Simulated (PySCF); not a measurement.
# C3H8AlFO: core binding energies at several levels of theory, part 3 of 4

PySCF 2.14.0. Atoms count from 0. The steps go on from the part before.

**8. X-ray photoelectron lines: SCAN, X2C**

The job: settings as JSON, then the geometry in Å.

```
{"job": {"kind": "xps", "basis": "pcX-1"}, "charge": 0, "multiplicity": 1}
C     -2.287878    -0.150592     0.380976
C     -1.257009    -1.027844    -0.302521
O      0.054825    -0.669453     0.004224
Al     1.018251     0.688386     0.282151
C      2.869013     0.489594     0.799575
F      0.339517     2.202660     0.093208
H     -2.171599     0.902643     0.080618
H     -3.309992    -0.470701     0.125427
H     -2.178306    -0.207888     1.475935
H     -1.410898    -2.080743    -0.003442
H     -1.408405    -0.992723    -1.398592
H      3.406962     1.449057     0.807916
H      3.393564    -0.198968     0.117931
H      2.937965     0.052877     1.809449
```

With the program's defaults for keys left out, this is: delta-SCF UKS SCAN, pcX-1 on the ionised atom, pcseg-1 elsewhere, spin-free X2C.

The program printed:

```text
ground state, core basis on atom 0 (C), 138 functions
  cycle   1  E = -536.95093349  |g| = 9.81e-01
  cycle   2  E = -536.46812100  |g| = 1.84e+00
  cycle   3  E = -537.12995274  |g| = 2.72e-01
  cycle   4  E = -537.14626625  |g| = 6.82e-02
  cycle   5  E = -537.14699575  |g| = 3.33e-02
  cycle   6  E = -537.14718519  |g| = 8.87e-03
  cycle   7  E = -537.14720026  |g| = 1.34e-03
  cycle   8  E = -537.14719975  |g| = 6.81e-04
  cycle   9  E = -537.14720243  |g| = 1.12e-04
  E(ground) = -537.18402961 Eh
hole in C 1s of atom 0
  cycle   1  E = -525.91482253  |g| = 1.50e+00
  cycle   2  E = -525.38757378  |g| = 1.71e+00
  cycle   3  E = -526.41765032  |g| = 3.54e-01
  cycle   4  E = -526.44128046  |g| = 2.52e-01
  cycle   5  E = -526.46487582  |g| = 4.26e-02
  cycle   6  E = -526.46549582  |g| = 1.64e-02
  cycle   7  E = -526.46558453  |g| = 5.17e-03
  cycle   8  E = -526.46559536  |g| = 1.98e-03
  cycle   9  E = -526.46559814  |g| = 1.05e-03
  cycle  10  E = -526.46559901  |g| = 3.52e-04
  E(ion) = -526.50175739 Eh   <S^2> = 0.7673   hole on atom = 1.000   binding energy = 290.679 eV
ground state, core basis on atom 1 (C), 138 functions
  cycle   1  E = -537.14692878  |g| = 4.51e-02
  cycle   2  E = -537.14662558  |g| = 5.56e-02
  cycle   3  E = -537.14737667  |g| = 4.29e-03
  cycle   4  E = -537.14737565  |g| = 5.21e-03
  cycle   5  E = -537.14738210  |g| = 5.37e-04
  cycle   6  E = -537.14738091  |g| = 2.09e-04
  E(ground) = -537.18346938 Eh
hole in C 1s of atom 1
  cycle   1  E = -525.85747645  |g| = 1.50e+00
  cycle   2  E = -523.61529136  |g| = 2.45e+00
  cycle   3  E = -526.15315879  |g| = 7.36e-01
  cycle   4  E = -526.33432959  |g| = 4.45e-01
  cycle   5  E = -526.40273977  |g| = 1.29e-01
  cycle   6  E = -526.40806432  |g| = 5.09e-02
  cycle   7  E = -526.40928053  |g| = 1.35e-02
  cycle   8  E = -526.40935334  |g| = 6.67e-03
  cycle   9  E = -526.40937382  |g| = 2.39e-03
  cycle  10  E = -526.40937808  |g| = 9.79e-04
  cycle  11  E = -526.40937945  |g| = 2.38e-04
  E(ion) = -526.44488148 Eh   <S^2> = 0.7712   hole on atom = 1.000   binding energy = 292.212 eV
ground state, core basis on atom 2 (O), 138 functions
  cycle   1  E = -537.14983432  |g| = 4.38e-02
  cycle   2  E = -537.14930790  |g| = 6.29e-02
  cycle   3  E = -537.15017959  |g| = 1.29e-02
  cycle   4  E = -537.15020064  |g| = 6.56e-03
  cycle   5  E = -537.15020991  |g| = 5.94e-04
  cycle   6  E = -537.15020771  |g| = 2.87e-04
  E(ground) = -537.18397069 Eh
hole in O 1s of atom 2
  cycle   1  E = -516.57401495  |g| = 2.22e+00
  cycle   2  E = -516.09092675  |g| = 2.19e+00
  cycle   3  E = -517.32908952  |g| = 4.38e-01
  cycle   4  E = -517.36749860  |g| = 2.52e-01
  cycle   5  E = -517.39099551  |g| = 6.97e-02
  cycle   6  E = -517.39224294  |g| = 2.75e-02
  cycle   7  E = -517.39259704  |g| = 5.43e-03
  cycle   8  E = -517.39260979  |g| = 2.30e-03
  cycle   9  E = -517.39261297  |g| = 6.41e-04
  cycle  10  E = -517.39261269  |g| = 1.63e-04
  E(ion) = -517.42737238 Eh   <S^2> = 0.7614   hole on atom = 1.000   binding energy = 537.604 eV
ground state, core basis on atom 3 (Al), 150 functions
  cycle   1  E = -537.22683782  |g| = 1.57e-01
  cycle   2  E = -537.22654556  |g| = 6.75e-02
  cycle   3  E = -537.22615751  |g| = 7.38e-02
  cycle   4  E = -537.22714123  |g| = 1.34e-02
  cycle   5  E = -537.22716896  |g| = 7.50e-04
  cycle   6  E = -537.22716886  |g| = 2.71e-04
  E(ground) = -537.22673427 Eh
hole in Al 1s of atom 3
  cycle   1  E = -478.63244666  |g| = 3.97e+00
  cycle   2  E = -478.64156459  |g| = 2.06e+00
  cycle   3  E = -479.19122564  |g| = 9.15e-01
  cycle   4  E = -479.54137134  |g| = 4.29e-01
  cycle   5  E = -479.59884238  |g| = 1.56e-01
  cycle   6  E = -479.60917423  |g| = 6.24e-02
  cycle   7  E = -479.61052687  |g| = 2.64e-02
  cycle   8  E = -479.61073245  |g| = 9.78e-03
  cycle   9  E = -479.61077771  |g| = 1.24e-03
  cycle  10  E = -479.61077594  |g| = 6.17e-04
  cycle  11  E = -479.61077748  |g| = 1.88e-04
  E(ion) = -479.61416833 Eh   <S^2> = 0.7521   hole on atom = 1.000   binding energy = 1567.718 eV
hole in Al 2p of atom 3
  cycle   1  E = -533.96676349  |g| = 1.06e+00
  cycle   2  E = -533.86739171  |g| = 9.85e-01
  cycle   3  E = -534.13621707  |g| = 4.41e-01
  cycle   4  E = -534.21962724  |g| = 1.31e-01
  cycle   5  E = -534.22450435  |g| = 6.72e-02
  cycle   6  E = -534.22604501  |g| = 3.27e-02
  cycle   7  E = -534.22646451  |g| = 9.98e-03
  cycle   8  E = -534.22649911  |g| = 3.13e-03
  cycle   9  E = -534.22650470  |g| = 5.53e-04
  cycle  10  E = -534.22650489  |g| = 2.65e-04
  E(ion) = -534.23297803 Eh   <S^2> = 0.7535   hole on atom = 1.003   binding energy = 81.464 eV
  2p3/2 = 81.044 eV   2p1/2 = 81.582 eV
ground state, core basis on atom 4 (C), 138 functions
  cycle   1  E = -537.14640171  |g| = 3.70e-02
  cycle   2  E = -537.14613964  |g| = 4.82e-02
  cycle   3  E = -537.14668203  |g| = 4.73e-03
  cycle   4  E = -537.14668514  |g| = 3.64e-03
  cycle   5  E = -537.14668805  |g| = 6.41e-04
  cycle   6  E = -537.14668796  |g| = 1.92e-04
  E(ground) = -537.18365373 Eh
hole in C 1s of atom 4
  cycle   1  E = -525.92284174  |g| = 1.50e+00
  cycle   2  E = -525.49385590  |g| = 1.64e+00
  cycle   3  E = -526.44709625  |g| = 3.17e-01
  cycle   4  E = -526.46698512  |g| = 2.17e-01
  cycle   5  E = -526.48329979  |g| = 4.05e-02
  cycle   6  E = -526.48380704  |g| = 1.78e-02
  cycle   7  E = -526.48391612  |g| = 5.34e-03
  cycle   8  E = -526.48392735  |g| = 2.05e-03
  cycle   9  E = -526.48392951  |g| = 7.95e-04
  cycle  10  E = -526.48393233  |g| = 2.39e-04
  E(ion) = -526.51924353 Eh   <S^2> = 0.7660   hole on atom = 1.000   binding energy = 290.193 eV
ground state, core basis on atom 5 (F), 138 functions
  cycle   1  E = -537.14262852  |g| = 6.10e-02
  cycle   2  E = -537.14204188  |g| = 7.69e-02
  cycle   3  E = -537.14304818  |g| = 1.44e-02
  cycle   4  E = -537.14306563  |g| = 8.34e-03
  cycle   5  E = -537.14308161  |g| = 7.99e-04
  cycle   6  E = -537.14307962  |g| = 3.68e-04
  E(ground) = -537.18377058 Eh
hole in F 1s of atom 5
  cycle   1  E = -510.85355493  |g| = 2.57e+00
  cycle   2  E = -510.83712344  |g| = 2.06e+00
  cycle   3  E = -511.65511585  |g| = 4.25e-01
  cycle   4  E = -511.59753964  |g| = 5.50e-01
  cycle   5  E = -511.72278432  |g| = 6.70e-02
  cycle   6  E = -511.72452395  |g| = 3.29e-02
  cycle   7  E = -511.72515732  |g| = 3.04e-03
  cycle   8  E = -511.72515995  |g| = 1.23e-03
  cycle   9  E = -511.72516079  |g| = 4.76e-04
  E(ion) = -511.77281854 Eh   <S^2> = 0.7561   hole on atom = 1.000   binding energy = 691.467 eV
```

It took 44 s on 1 thread of Arm Neoverse V1, shared host; peak memory 0.62 GiB.

The holes in one table. −ε is the ground-state orbital energy:

```tsv
hole	stands for	environment	ΔSCF (eV; 2p as the shell's mean)	−ε (eV)	⟨S²⟩
C1s on C0	C0	methyl carbon	290.68	273.3	0.767
C1s on C1	C1	sp3 CH2 bonded to O	292.21	274.8	0.771
O1s on O2	O2	oxygen bonded to C, Al	537.60	515.9	0.761
Al1s on Al3	Al3	aluminium bonded to C, F, O	1567.72	1518.4	0.752
Al2p on Al3	Al3	aluminium bonded to C, F, O	81.22	71.0	0.753
C1s on C4	C4	methyl carbon bonded to Al	290.19	273.0	0.766
F1s on F5	F5	fluorine bonded to Al	691.47	664.8	0.756
```

With the spin-orbit splitting: Al3 2p3/2 81.04, 2p1/2 81.58 eV. The table gives each 2p level as the mean over the whole 2p shell (two parts 2p3/2, one part 2p1/2), which differs a little from the single hole in the log.

**9. Core-electron binding energies: SCAN, X2C**

Settings changed since step 8:

```diff
@@ -1,2 +1,2 @@
-{"job": {"kind": "xps", "basis": "pcX-1"}, "charge": 0, "multiplicity": 1}
+{"job": {"kind": "xps", "basis": "def2-TZVP"}, "charge": 0, "multiplicity": 1}
 C     -2.287878    -0.150592     0.380976
```

With the program's defaults for keys left out, this is: delta-SCF UKS SCAN, def2-TZVP on the ionised atom, pcseg-1 elsewhere, spin-free X2C.

The program printed:

```text
ground state, core basis on atom 0 (C), 145 functions
  cycle   1  E = -536.96709069  |g| = 9.84e-01
  cycle   2  E = -536.47755999  |g| = 1.85e+00
  cycle   3  E = -537.14763287  |g| = 2.78e-01
  cycle   4  E = -537.16469951  |g| = 6.79e-02
  cycle   5  E = -537.16540428  |g| = 3.40e-02
  cycle   6  E = -537.16559846  |g| = 8.99e-03
  cycle   7  E = -537.16561586  |g| = 1.37e-03
  cycle   8  E = -537.16561842  |g| = 6.90e-04
  cycle   9  E = -537.16561789  |g| = 1.17e-04
  E(ground) = -537.20287930 Eh
hole in C 1s of atom 0
  cycle   1  E = -525.93209304  |g| = 1.46e+00
  cycle   2  E = -525.43143775  |g| = 1.58e+00
  cycle   3  E = -526.40619596  |g| = 3.94e-01
  cycle   4  E = -526.44414408  |g| = 2.61e-01
  cycle   5  E = -526.46973570  |g| = 3.33e-02
  cycle   6  E = -526.47009923  |g| = 1.78e-02
  cycle   7  E = -526.47020652  |g| = 4.87e-03
  cycle   8  E = -526.47021968  |g| = 2.05e-03
  cycle   9  E = -526.47022106  |g| = 1.10e-03
  cycle  10  E = -526.47022126  |g| = 3.50e-04
  E(ion) = -526.50643510 Eh   <S^2> = 0.7662   hole on atom = 1.000   binding energy = 291.065 eV
ground state, core basis on atom 1 (C), 145 functions
  cycle   1  E = -537.16785026  |g| = 2.25e-02
  cycle   2  E = -537.16776748  |g| = 2.85e-02
  cycle   3  E = -537.16795525  |g| = 6.12e-03
  cycle   4  E = -537.16796245  |g| = 3.14e-03
  cycle   5  E = -537.16796318  |g| = 3.40e-04
  E(ground) = -537.20442548 Eh
hole in C 1s of atom 1
  cycle   1  E = -525.87764927  |g| = 1.47e+00
  cycle   2  E = -523.66773317  |g| = 2.32e+00
  cycle   3  E = -526.13611228  |g| = 7.64e-01
  cycle   4  E = -526.34138082  |g| = 4.46e-01
  cycle   5  E = -526.40980162  |g| = 1.32e-01
  cycle   6  E = -526.41533836  |g| = 5.40e-02
  cycle   7  E = -526.41673218  |g| = 1.44e-02
  cycle   8  E = -526.41681686  |g| = 6.57e-03
  cycle   9  E = -526.41683670  |g| = 2.64e-03
  cycle  10  E = -526.41684280  |g| = 9.96e-04
  cycle  11  E = -526.41684359  |g| = 2.64e-04
  E(ion) = -526.45238409 Eh   <S^2> = 0.7704   hole on atom = 1.000   binding energy = 292.578 eV
ground state, core basis on atom 2 (O), 145 functions
  cycle   1  E = -537.19436562  |g| = 6.12e-02
  cycle   2  E = -537.19234570  |g| = 1.21e-01
  cycle   3  E = -537.19499412  |g| = 9.06e-03
  cycle   4  E = -537.19501030  |g| = 2.59e-03
  cycle   5  E = -537.19500920  |g| = 1.19e-03
  cycle   6  E = -537.19500841  |g| = 2.58e-04
  E(ground) = -537.22923358 Eh
hole in O 1s of atom 2
  cycle   1  E = -516.61138119  |g| = 2.14e+00
  cycle   2  E = -516.16235887  |g| = 1.98e+00
  cycle   3  E = -517.32704953  |g| = 4.97e-01
  cycle   4  E = -517.39163437  |g| = 2.46e-01
  cycle   5  E = -517.41339472  |g| = 7.76e-02
  cycle   6  E = -517.41505589  |g| = 2.66e-02
  cycle   7  E = -517.41538966  |g| = 4.48e-03
  cycle   8  E = -517.41539863  |g| = 2.46e-03
  cycle   9  E = -517.41540167  |g| = 6.39e-04
  cycle  10  E = -517.41540213  |g| = 1.71e-04
  E(ion) = -517.45027955 Eh   <S^2> = 0.7614   hole on atom = 1.000   binding energy = 538.213 eV
ground state, core basis on atom 3 (Al), 147 functions
  cycle   1  E = -537.19700551  |g| = 1.04e-01
  cycle   2  E = -537.19220782  |g| = 1.90e-01
  cycle   3  E = -537.19888454  |g| = 1.61e-02
  cycle   4  E = -537.19893237  |g| = 4.10e-03
  cycle   5  E = -537.19893560  |g| = 1.80e-03
  cycle   6  E = -537.19893432  |g| = 3.51e-04
  E(ground) = -537.19966029 Eh
hole in Al 1s of atom 3
  cycle   1  E = -478.59204184  |g| = 2.90e+00
  cycle   2  E = -478.61518984  |g| = 1.77e+00
  cycle   3  E = -479.14765377  |g| = 8.12e-01
  cycle   4  E = -479.45834016  |g| = 2.61e-01
  cycle   5  E = -479.47762563  |g| = 1.17e-01
  cycle   6  E = -479.48388910  |g| = 4.20e-02
  cycle   7  E = -479.48464864  |g| = 1.54e-02
  cycle   8  E = -479.48471100  |g| = 6.52e-03
  cycle   9  E = -479.48472948  |g| = 1.09e-03
  cycle  10  E = -479.48473105  |g| = 4.24e-04
  E(ion) = -479.48917246 Eh   <S^2> = 0.7518   hole on atom = 1.000   binding energy = 1570.382 eV
hole in Al 2p of atom 3
  cycle   1  E = -533.93910075  |g| = 1.05e+00
  cycle   2  E = -533.84991578  |g| = 9.27e-01
  cycle   3  E = -534.10033193  |g| = 4.51e-01
  cycle   4  E = -534.18826976  |g| = 1.20e-01
  cycle   5  E = -534.19312321  |g| = 5.43e-02
  cycle   6  E = -534.19411593  |g| = 2.85e-02
  cycle   7  E = -534.19443076  |g| = 8.54e-03
  cycle   8  E = -534.19445651  |g| = 2.48e-03
  cycle   9  E = -534.19446017  |g| = 5.15e-04
  cycle  10  E = -534.19446081  |g| = 2.67e-04
  E(ion) = -534.20249479 Eh   <S^2> = 0.7535   hole on atom = 1.004   binding energy = 81.557 eV
  2p3/2 = 81.137 eV   2p1/2 = 81.672 eV
ground state, core basis on atom 4 (C), 145 functions
  cycle   1  E = -537.16606656  |g| = 3.99e-02
  cycle   2  E = -537.16552906  |g| = 6.87e-02
  cycle   3  E = -537.16632782  |g| = 4.11e-03
  cycle   4  E = -537.16633137  |g| = 1.19e-03
  cycle   5  E = -537.16632994  |g| = 4.15e-04
  E(ground) = -537.20360729 Eh
hole in C 1s of atom 4
  cycle   1  E = -525.94069708  |g| = 1.46e+00
  cycle   2  E = -525.55821227  |g| = 1.48e+00
  cycle   3  E = -526.43596160  |g| = 3.54e-01
  cycle   4  E = -526.46939761  |g| = 2.24e-01
  cycle   5  E = -526.48724998  |g| = 3.00e-02
  cycle   6  E = -526.48749610  |g| = 1.91e-02
  cycle   7  E = -526.48762530  |g| = 4.72e-03
  cycle   8  E = -526.48763481  |g| = 2.01e-03
  cycle   9  E = -526.48763643  |g| = 8.31e-04
  cycle  10  E = -526.48763850  |g| = 2.22e-04
  E(ion) = -526.52305771 Eh   <S^2> = 0.7649   hole on atom = 1.000   binding energy = 290.633 eV
ground state, core basis on atom 5 (F), 145 functions
  cycle   1  E = -537.20361496  |g| = 7.35e-02
  cycle   2  E = -537.20234303  |g| = 1.16e-01
  cycle   3  E = -537.20411497  |g| = 1.69e-02
  cycle   4  E = -537.20415574  |g| = 4.67e-03
  cycle   5  E = -537.20415915  |g| = 1.55e-03
  cycle   6  E = -537.20415969  |g| = 3.30e-04
  E(ground) = -537.24428615 Eh
hole in F 1s of atom 5
  cycle   1  E = -510.90100974  |g| = 2.46e+00
  cycle   2  E = -510.91834836  |g| = 1.82e+00
  cycle   3  E = -511.68044470  |g| = 4.59e-01
  cycle   4  E = -511.65003377  |g| = 5.20e-01
  cycle   5  E = -511.76077693  |g| = 7.05e-02
  cycle   6  E = -511.76264226  |g| = 3.39e-02
  cycle   7  E = -511.76330236  |g| = 2.90e-03
  cycle   8  E = -511.76330629  |g| = 1.36e-03
  cycle   9  E = -511.76330731  |g| = 5.25e-04
  cycle  10  E = -511.76330649  |g| = 1.10e-04
  E(ion) = -511.81112823 Eh   <S^2> = 0.7559   hole on atom = 1.000   binding energy = 692.071 eV
```

Run time: 48 s. Hardware: 1 thread of Arm Neoverse V1, shared host; peak memory 0.62 GiB.

The holes in one table. −ε is the ground-state orbital energy:

```tsv
hole	stands for	environment	ΔSCF (eV; 2p as the shell's mean)	−ε (eV)	⟨S²⟩
C1s on C0	C0	methyl carbon	291.07	273.3	0.766
C1s on C1	C1	sp3 CH2 bonded to O	292.58	274.9	0.770
O1s on O2	O2	oxygen bonded to C, Al	538.21	516.1	0.761
Al1s on Al3	Al3	aluminium bonded to C, F, O	1570.38	1519.0	0.752
Al2p on Al3	Al3	aluminium bonded to C, F, O	81.32	71.0	0.753
C1s on C4	C4	methyl carbon bonded to Al	290.63	273.1	0.765
F1s on F5	F5	fluorine bonded to Al	692.07	665.4	0.756
```

With the spin-orbit splitting: Al3 2p3/2 81.14, 2p1/2 81.67 eV. The table gives each 2p level as the mean over the whole 2p shell (two parts 2p3/2, one part 2p1/2), which differs a little from the single hole in the log.

(Continued in part 4 of 4.)
